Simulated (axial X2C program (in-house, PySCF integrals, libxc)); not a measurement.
**All-electron X2C curves of NaBe⁻**

What are the state, bond length, wavenumber and bond energy of NaBe⁻, and what does spin–orbit coupling change?

The runs use an in-house X2C program for linear molecules on PySCF integrals; all-electron X2C, Na dyall-av3z, Be dyall-av3z.

All values are calculated.

### Step 1. The job

task.json

```json
{"zs": [11, 4], "q": -1, "bas": ["dyall-av3z", "dyall-av3z"], "levels": ["PBE0", "HF", "PW91"], "cc": true, "r0": 2.57, "thr": -2.0, "nmax": 90, "npts": 10, "nst": 2, "ntry": 6}
```

Keys: zs atomic numbers; q charge; bas basis sets; levels methods (HF also brings MP2); cc coupled cluster on or off; r0 starting distance in Å; thr threshold in hartree for freezing inner shells (an s shell follows its p shell); nmax most natural virtual spinors; npts points asked for on the curve; nst determinants followed; ntry starts of the search.

Command:

```console
> python so2c.py task.json out
```

Spin-free means the one-electron spin-free X2C Hamiltonian; two-component (2c) means X2C with spin–orbit coupling and atomic mean-field two-electron Coulomb and Gaunt terms. Basis: Na dyall-av3z contracted to [10s9p5d2f], Be dyall-av3z contracted to [9s9p4d2f]; Gaussian nuclei, density fitting. Masses: Na 22.990 u, Be 9.012 u.

Notation: σ, π±, δ± give the projection m of an orbital's angular momentum (0, ±1, ±2), α and β its spin, Λ and M_S the sums; ω is the projection of a spinor's total angular momentum and Ω the sum. Logs are in hartree.

The results follow Hamiltonian by Hamiltonian and level by level.

### Step 2. Which state to follow

PBE0 moves the distance from 2.570 Å to 3.266 Å and compares determinants there.

Spin-free determinants:

```tsv
ΔE (eV)	state	open shells
0.00	M_S = 0, Λ = 0	closed shell
0.32	M_S = 1, Λ = 0	beyond closed shells: 2 × σα
0.42	M_S = 1, Λ = 1	beyond closed shells: σα, π+α
0.51	M_S = 0, Λ = 1	beyond closed shells: σα, π+β
1.63	M_S = 1, Λ = 0	beyond closed shells: π+α, π-α
2.06	M_S = 0, Λ = 2	beyond closed shells: σα, δ+β
2.07	M_S = 1, Λ = 2	beyond closed shells: σα, δ+α
```

Two-component determinants:

| ΔE (eV) | state | open shells |
| --- | --- | --- |
| 0.00 | Ω = 0 | closed shell |
| 0.32 | Ω = 1 | excess of +ω over −ω: 2 × ω = 1/2 |
| 0.42 | Ω = 2 | excess of +ω over −ω: ω = 1/2, ω = 3/2 |
| 0.51 | Ω = 1 | excess of +ω over −ω: ω = -1/2, ω = 3/2 |
| 2.06 | Ω = 2 | excess of +ω over −ω: ω = -1/2, ω = 5/2 |
| 2.07 | Ω = 3 | excess of +ω over −ω: ω = 1/2, ω = 5/2 |

### Step 3. PBE0, spin-free

State followed: M_S = 0, Λ = 0 (closed shell). The scan is laid around 3.266 Å, a first estimate of the minimum, and this SCF restarts from the orbitals of the search.

The SCF at the reference distance of 3.266 Å:

```text
spin-free X2C-1e  PBE0
basis functions 146  fitting functions 666  grid points 4366
iter        total energy     max residual
   1       -177.068693432     7.29e-06
   2       -177.068693435     1.04e-05
   3       -177.068693443     3.68e-06
   4       -177.068693444     6.31e-07
converged
one-electron -263.90990363  Coulomb 96.90755172  exact exchange -4.18866457  xc functional -13.00682493  nuclear repulsion 7.12914797
```

Along the bond, energies from the lowest point:

| R (Å) | E (eV) | μ (D) | HOMO (eV) | LUMO (eV) | iterations |
| --- | --- | --- | --- | --- | --- |
| 2.841 | 0.0635 | 0.95 | 0.47 | 1.33 | 13 |
| 2.972 | 0.0256 | 0.85 | 0.46 | 1.34 | 13 |
| 3.070 | 0.0097 | 0.80 | 0.44 | 1.35 | 13 |
| 3.168 | 0.0018 | 0.78 | 0.43 | 1.36 | 12 |
| 3.266 | 0.0000 | 0.77 | 0.42 | 1.36 | 4 |
| 3.380 | 0.0035 | 0.78 | 0.40 | 1.37 | 12 |
| 3.495 | 0.0113 | 0.82 | 0.39 | 1.38 | 11 |
| 3.642 | 0.0255 | 0.89 | 0.37 | 1.39 | 11 |
| 3.821 | 0.0467 | 1.01 | 0.36 | 1.39 | 11 |
| 4.082 | 0.0802 | 1.24 | 0.34 | 1.40 | 11 |

Dipoles are positive if Be is the positive end and refer to the centre of mass.

Outer orbitals at the reference distance:

```csv
symmetry,occupied,ε (eV),atomic character
π-α,yes,-27.44,100% Na p
π+α,yes,-27.44,100% Na p
σα,yes,-27.42,100% Na p
σα,yes,-2.66,"75% Be s, 10% Na p, 9% Na s"
σα,yes,0.42,"46% Na s, 40% Be p, 8% Na p"
σα,no,1.36,"70% Na p, 24% Na s, 5% Be p"
π+α,no,1.39,99% Na p
π-α,no,1.39,99% Na p
σα,no,1.56,"58% Na s, 28% Na p, 12% Be p"
```

PBE0 fields in the half plane through the axis: z from -2.4 to 5.4 Å across, distance from the axis 0.15 to 2.25 Å upwards; Na lies at z = 0 and Be at z = 3.266 Å; the ELF is damped to zero where the density is low.

log10 density (e/bohr³). Ten even steps from '0' (-3.55 ) to '9' (0.80 ):
```
000111111111111111111110000
011111111111111111111111100
011112222222222222222222110
111122222222222223333322211
111222233332223333333333221
111223455543333334444433321
112223577753333444554443322
112224689864333444796444322
```

ELF. Ten even steps from '0' (0.02 ) to '9' (1.00 ):
```
467889999876420000123343210
678999988887532112356777642
789998643456643345678999875
899973100013566678889999997
999720000000467889889999999
999400034300178998326999999
998200488840069992000699999
997101781870069990994199999
```

Re = 3.252 Å, ωe = 143.3 cm⁻¹, ωexe = 2.48 cm⁻¹, Be = 0.2462 cm⁻¹, De = 0.398 eV, μ = 0.77 D.

### Step 4. HF, spin-free

The SCF at the reference distance of 3.266 Å:

```text
spin-free X2C-1e  HF
basis functions 146  fitting functions 666  grid points 4366
iter        total energy     max residual
   1       -176.627862236     4.87e-02
   2       -176.636017455     2.18e-03
   3       -176.636518613     6.69e-04
   4       -176.636645150     4.60e-04
   5       -176.636694521     2.55e-04
   6       -176.636719310     7.42e-05
   7       -176.636723517     3.32e-05
   8       -176.636724917     1.51e-05
   9       -176.636725215     5.39e-06
  10       -176.636725243     9.14e-07
  11       -176.636725244     3.24e-07
converged
one-electron -263.67606659  Coulomb 96.68728174  exact exchange -16.77708837  xc functional 0.00000000  nuclear repulsion 7.12914797
```

No constants are quoted: the lowest point is the long end of the scan.

### Step 5. PW91, spin-free

The SCF at the reference distance of 3.266 Å:

```text
spin-free X2C-1e  PW91
basis functions 146  fitting functions 666  grid points 4366
iter        total energy     max residual
   1       -177.166199847     2.24e-02
   2       -177.166835557     3.39e-03
   3       -177.155858677     1.22e-02
   4       -177.167641254     1.11e-03
   5       -177.167736653     2.35e-04
   6       -177.167739060     1.13e-04
   7       -177.167739796     4.46e-05
   8       -177.167739885     6.95e-06
   9       -177.167739890     1.38e-06
  10       -177.167739890     1.31e-06
converged
one-electron -263.89042946  Coulomb 96.88207245  exact exchange 0.00000000  xc functional -17.28853086  nuclear repulsion 7.12914797
```

Re = 3.181 Å, ωe = 155.5 cm⁻¹, ωexe = 2.53 cm⁻¹, Be = 0.2573 cm⁻¹, De = 0.524 eV, μ = 0.75 D.

### Step 6. MP2, spin-free

Correlated methods: 12 electrons correlated (frozen shells, counted by type: Na 1 s; Be 1 s), 248 virtual spinors in MP2.

Output of the correlated part at 3.266 Å:

```text
correlated 12  virtual 248  natural virtual 90  E(MP2) -0.329163517  MP2 remainder -0.031293932
iter   CCSD correlation   residual
   1     -0.312259478   2.02e-01
   2     -0.323187479   1.02e-01
   3     -0.324472992   4.08e-02
   4     -0.324843103   1.95e-02
   5     -0.325079648   7.78e-03
   6     -0.324961843   3.74e-03
   7     -0.324965627   1.84e-03
   8     -0.324981663   6.78e-04
   9     -0.324977101   2.61e-04
  10     -0.324978943   8.03e-05
  11     -0.324978413   3.34e-05
  12     -0.324978803   1.59e-05
  13     -0.324978968   6.37e-06
  14     -0.324978989   2.79e-06
  15     -0.324979006   1.13e-06
(T) -0.006350693  T1 0.0494  D1 0.1184  max T2 0.140
```

T1 in the output is the amplitude norm over the root of the electron number; divide by √2 for the Lee–Taylor value.

Coupled cluster ran at too few distances for a curve.

MP2: Re = 3.313 Å, ωe = 123.9 cm⁻¹, Be = 0.2373 cm⁻¹, De = 0.215 eV.

### Step 7. A higher determinant, spin-free

State: M_S = 1, Λ = 0 (beyond closed shells: 2 × σα).

Output at the reference distance:

```text
spin-free X2C-1e  PBE0
basis functions 146  fitting functions 666  grid points 4366
iter        total energy     max residual
   1       -177.056983362     1.29e-05
   2       -177.056983398     8.76e-06
   3       -177.056983417     5.35e-06
   4       -177.056983446     3.19e-06
   5       -177.056983458     1.47e-06
   6       -177.056983461     3.92e-07
   7       -177.056983461     2.80e-07
converged
one-electron -263.31149788  Coulomb 96.32119283  exact exchange -4.19360766  xc functional -13.00221873  nuclear repulsion 7.12914797
```

| R (Å) | E above the lowest PBE0 point (eV) |
| --- | --- |
| 2.841 | 0.298 |
| 2.972 | 0.288 |
| 3.070 | 0.292 |
| 3.168 | 0.303 |
| 3.266 | 0.319 |
| 3.380 | 0.341 |
| 3.495 | 0.366 |
| 3.642 | 0.400 |
| 3.821 | 0.440 |

Re = 2.976 Å, ωe = 204.6 cm⁻¹, ωexe = 3.12 cm⁻¹, Be = 0.2941 cm⁻¹, μ = 8.57 D. Te = 0.29 eV.

### Step 8. The spin-free curves together

Energy (eV) of the followed determinant, spin-free, from each level's lowest point:

| R (Å) | PBE0 | HF | MP2 | PW91 |
| --- | --- | --- | --- | --- |
| 2.841 | 0.064 | 0.241 | 0.071 | 0.047 |
| 2.972 | 0.026 | 0.171 | 0.031 | 0.016 |
| 3.070 | 0.010 | 0.133 | 0.014 | 0.004 |
| 3.168 | 0.002 | 0.102 | 0.004 | 0.000 |
| 3.266 | 0.000 | 0.079 | 0.000 | 0.002 |
| 3.380 | 0.003 | 0.058 | 0.000 | 0.009 |
| 3.495 | 0.011 | 0.041 | 0.005 | 0.021 |
| 3.642 | 0.026 | 0.026 | 0.013 | 0.039 |
| 3.821 | 0.047 | 0.012 | 0.027 | 0.065 |
| 4.082 | 0.080 | 0.000 | 0.049 | 0.104 |

### Step 9. PBE0, 2c

State followed: Ω = 0 (closed shell). The scan is laid around 3.266 Å, a first estimate of the minimum, and this SCF restarts from the orbitals of the search.

Output at 3.266 Å:

```text
two-component X2C + atomic mean field  PBE0
basis functions 146  fitting functions 666  grid points 4366
iter        total energy     max residual
   1       -177.053299082     1.62e-05
   2       -177.053299044     2.76e-05
   3       -177.053299101     4.29e-07
   4       -177.053299101     6.03e-08
converged
one-electron -263.86749921  Coulomb 96.89376032  exact exchange -4.18814462  xc functional -13.00520149  nuclear repulsion 7.12914797  atomic mean-field constant -0.01536208
```

Along the bond, energies from the lowest point:

| R (Å) | E (eV) | μ (D) | HOMO (eV) | LUMO (eV) | iterations |
| --- | --- | --- | --- | --- | --- |
| 2.841 | 0.0635 | 0.95 | 0.47 | 1.33 | 13 |
| 2.972 | 0.0256 | 0.85 | 0.46 | 1.34 | 13 |
| 3.070 | 0.0097 | 0.80 | 0.44 | 1.35 | 13 |
| 3.168 | 0.0018 | 0.78 | 0.43 | 1.36 | 12 |
| 3.266 | 0.0000 | 0.77 | 0.42 | 1.36 | 4 |
| 3.380 | 0.0035 | 0.78 | 0.40 | 1.37 | 12 |
| 3.495 | 0.0113 | 0.82 | 0.39 | 1.38 | 11 |
| 3.642 | 0.0255 | 0.89 | 0.37 | 1.39 | 11 |
| 3.821 | 0.0466 | 1.01 | 0.36 | 1.39 | 11 |
| 4.082 | 0.0802 | 1.24 | 0.34 | 1.40 | 11 |

Dipoles are positive if Be is the positive end and refer to the centre of mass.

Outer spinors at the reference distance:

| ω | occupied | ε (eV) | atomic character | λ mixture |
| --- | --- | --- | --- | --- |
| 1/2 | yes | -27.53 | 100% Na p | 71% π, 29% σ |
| 3/2 | yes | -27.38 | 100% Na p | 100% π |
| 1/2 | yes | -27.37 | 100% Na p | 71% σ, 29% π |
| 1/2 | yes | -2.66 | 75% Be s, 10% Na p, 9% Na s | 100% σ |
| 1/2 | yes | 0.42 | 46% Na s, 40% Be p, 8% Na p | 100% σ |
| 1/2 | no | 1.36 | 71% Na p, 24% Na s, 5% Be p | 100% σ |
| 1/2 | no | 1.39 | 99% Na p | 100% π |
| 3/2 | no | 1.39 | 99% Na p | 100% π |
| 1/2 | no | 1.56 | 59% Na s, 28% Na p, 12% Be p | 100% σ |

PBE0 fields in the half plane through the axis: z from -2.4 to 5.4 Å across, distance from the axis 0.15 to 2.25 Å upwards; Na lies at z = 0 and Be at z = 3.266 Å; the ELF is damped to zero where the density is low.

log10 density (e/bohr³). Ten even steps from '0' (-3.55 ) to '9' (0.80 ):
```
000111111111111111111110000
011111111111111111111111100
011112222222222222222222110
111122222222222223333322211
111222233332223333333333221
111223455543333334444433321
112223577753333444554443322
112224689864333444796444322
```

ELF. Ten even steps from '0' (0.02 ) to '9' (1.00 ):
```
467889999876420000123343210
678999988887532112356777642
789998643456643345678999875
899973100013566678889999997
999720000000467889889999999
999400034300178998326999999
998200488840069992000699999
997101781870069990994199999
```

Re = 3.252 Å, ωe = 143.2 cm⁻¹, ωexe = 2.48 cm⁻¹, Be = 0.2462 cm⁻¹, De = 0.398 eV, μ = 0.77 D.

### Step 10. HF, 2c

The SCF at the reference distance of 3.266 Å:

```text
two-component X2C + atomic mean field  HF
basis functions 146  fitting functions 666  grid points 4366
iter        total energy     max residual
   1       -176.612531461     4.88e-02
   2       -176.620684204     2.18e-03
   3       -176.621185116     6.69e-04
   4       -176.621311540     4.59e-04
   5       -176.621360848     2.55e-04
   6       -176.621385590     7.41e-05
   7       -176.621389788     3.31e-05
   8       -176.621391182     1.51e-05
   9       -176.621391480     5.39e-06
  10       -176.621391509     9.13e-07
  11       -176.621391510     3.24e-07
converged
one-electron -263.63366588  Coulomb 96.67349034  exact exchange -16.77500187  xc functional 0.00000000  nuclear repulsion 7.12914797  atomic mean-field constant -0.01536208
```

No constants are quoted: the lowest point is the long end of the scan.

### Step 11. PW91, 2c

The SCF at the reference distance of 3.266 Å:

```text
two-component X2C + atomic mean field  PW91
basis functions 146  fitting functions 666  grid points 4366
iter        total energy     max residual
   1       -177.150760574     2.24e-02
   2       -177.151395682     3.39e-03
   3       -177.140419910     1.22e-02
   4       -177.152201835     1.11e-03
   5       -177.152297300     2.35e-04
   6       -177.152299703     1.13e-04
   7       -177.152300437     4.46e-05
   8       -177.152300527     6.94e-06
   9       -177.152300532     1.38e-06
  10       -177.152300532     1.31e-06
converged
one-electron -263.84803916  Coulomb 96.86829336  exact exchange 0.00000000  xc functional -17.28634062  nuclear repulsion 7.12914797  atomic mean-field constant -0.01536208
```

Re = 3.181 Å, ωe = 155.4 cm⁻¹, ωexe = 2.52 cm⁻¹, Be = 0.2573 cm⁻¹, De = 0.524 eV, μ = 0.75 D.

### Step 12. Correlated methods, 2c

Correlated methods: 12 electrons correlated (frozen shells, counted by type: Na 1 s; Be 1 s), 248 virtual spinors in MP2.

Output of the correlated part at 3.266 Å:

```text
correlated 12  virtual 248  natural virtual 90  E(MP2) -0.329131294  MP2 remainder -0.031307348
iter   CCSD correlation   residual
   1     -0.312221128   2.02e-01
   2     -0.323148021   1.02e-01
   3     -0.324433533   4.08e-02
   4     -0.324803640   1.95e-02
   5     -0.325040059   7.78e-03
   6     -0.324922321   3.74e-03
   7     -0.324926088   1.84e-03
   8     -0.324942114   6.77e-04
   9     -0.324937558   2.60e-04
  10     -0.324939398   8.02e-05
  11     -0.324938867   3.34e-05
  12     -0.324939257   1.59e-05
  13     -0.324939422   6.38e-06
  14     -0.324939443   2.79e-06
  15     -0.324939460   1.14e-06
(T) -0.006350337  T1 0.0494  D1 0.1184  max T2 0.140
```

Coupled cluster ran at too few distances for a curve.

MP2: Re = 3.313 Å, ωe = 123.9 cm⁻¹, Be = 0.2373 cm⁻¹, De = 0.215 eV.

### Step 13. A higher determinant, 2c

State: Ω = 1 (excess of +ω over −ω: 2 × ω = 1/2).

Output at the reference distance:

```text
two-component X2C + atomic mean field  PBE0
basis functions 146  fitting functions 666  grid points 4366
iter        total energy     max residual
   1       -177.041582820     4.23e-06
   2       -177.041582829     3.70e-06
   3       -177.041582834     2.70e-06
   4       -177.041582842     7.40e-07
   5       -177.041582843     2.10e-07
converged
one-electron -263.26953108  Coulomb 96.30787442  exact exchange -4.19309667  xc functional -13.00061540  nuclear repulsion 7.12914797  atomic mean-field constant -0.01536208
```

| R (Å) | E above the lowest PBE0 point (eV) |
| --- | --- |
| 2.841 | 0.298 |
| 2.972 | 0.288 |
| 3.070 | 0.292 |
| 3.168 | 0.303 |
| 3.266 | 0.319 |
| 3.380 | 0.341 |
| 3.495 | 0.366 |
| 3.642 | 0.400 |
| 3.821 | 0.441 |

Re = 2.976 Å, ωe = 204.6 cm⁻¹, ωexe = 3.12 cm⁻¹, Be = 0.294 cm⁻¹, μ = 8.53 D. Te = 0.29 eV.

### Step 14. The 2c curves together

Energy (eV) of the followed determinant, 2c, from each level's lowest point:

| R (Å) | PBE0 | HF | MP2 | PW91 |
| --- | --- | --- | --- | --- |
| 2.841 | 0.064 | 0.241 | 0.071 | 0.047 |
| 2.972 | 0.026 | 0.171 | 0.031 | 0.016 |
| 3.070 | 0.010 | 0.133 | 0.014 | 0.004 |
| 3.168 | 0.002 | 0.102 | 0.004 | 0.000 |
| 3.266 | 0.000 | 0.079 | 0.000 | 0.002 |
| 3.380 | 0.003 | 0.058 | 0.000 | 0.009 |
| 3.495 | 0.011 | 0.041 | 0.005 | 0.021 |
| 3.642 | 0.026 | 0.026 | 0.013 | 0.039 |
| 3.821 | 0.047 | 0.013 | 0.027 | 0.065 |
| 4.082 | 0.080 | 0.000 | 0.049 | 0.104 |

Time for the job: 2.3 min (1 thread of Intel Xeon Platinum 8488C (Sapphire Rapids), shared host); peak memory 0.68 GiB.

### Step 15. Results

Lowest determinant that the search found at its distance, spin-free: M_S = 0, Λ = 0 (closed shell).

Lowest determinant that the search found at its distance, 2c: Ω = 0 (closed shell).

```csv
Hamiltonian,level,Re (Å),ωe (cm⁻¹),De (eV)
spin-free,PBE0,3.252,143.3,0.398
spin-free,MP2,3.313,123.9,0.215
spin-free,PW91,3.181,155.5,0.524
2c,PBE0,3.252,143.2,0.398
2c,MP2,3.313,123.9,0.215
2c,PW91,3.181,155.4,0.524
```

No constants: spin-free HF (the lowest point is the long end of the scan); 2c HF (the lowest point is the long end of the scan).

Time per point (s) on 1 thread of Intel Xeon Platinum 8488C (Sapphire Rapids), shared host (2c runs); the times are rough: PBE0 0.47, MP2 0.52, PW91 0.55.

**Reading.** At MP2, going from spin-free to two-component changes Re by 0 mÅ, ωe by 0.0 %, which is small (part of it comes from the scalar share of the two-electron terms). De moves by 0.00 eV; both De rest on single-determinant atoms, which can miss part of an open shell's spin–orbit lowering. The highest occupied level is positive at the mean-field levels quoted, but negative in the Hartree–Fock runs, so self-interaction plays a part.

De refers to Na- + Be, each in the lowest determinant found, which need not be this curve's own limit. Each curve is one determinant whose occupation by symmetry is held fixed; it was picked as the lowest of a PBE0 search that is not exhaustive. Closed shells are restricted here (equal orbitals for both partners), which fails at long range if the bond breaks into open shells. Dissociation energies refer to the lowest single-determinant-based atoms at the same level and basis.

Cost: 11 timed runs behind this (inputs of 2 atoms) took 1.5 to 25 s of wall time each (median 5.2 s), on one thread of Intel Xeon Platinum 8488C (Sapphire Rapids). The machines were shared with other jobs, which can slow a run.
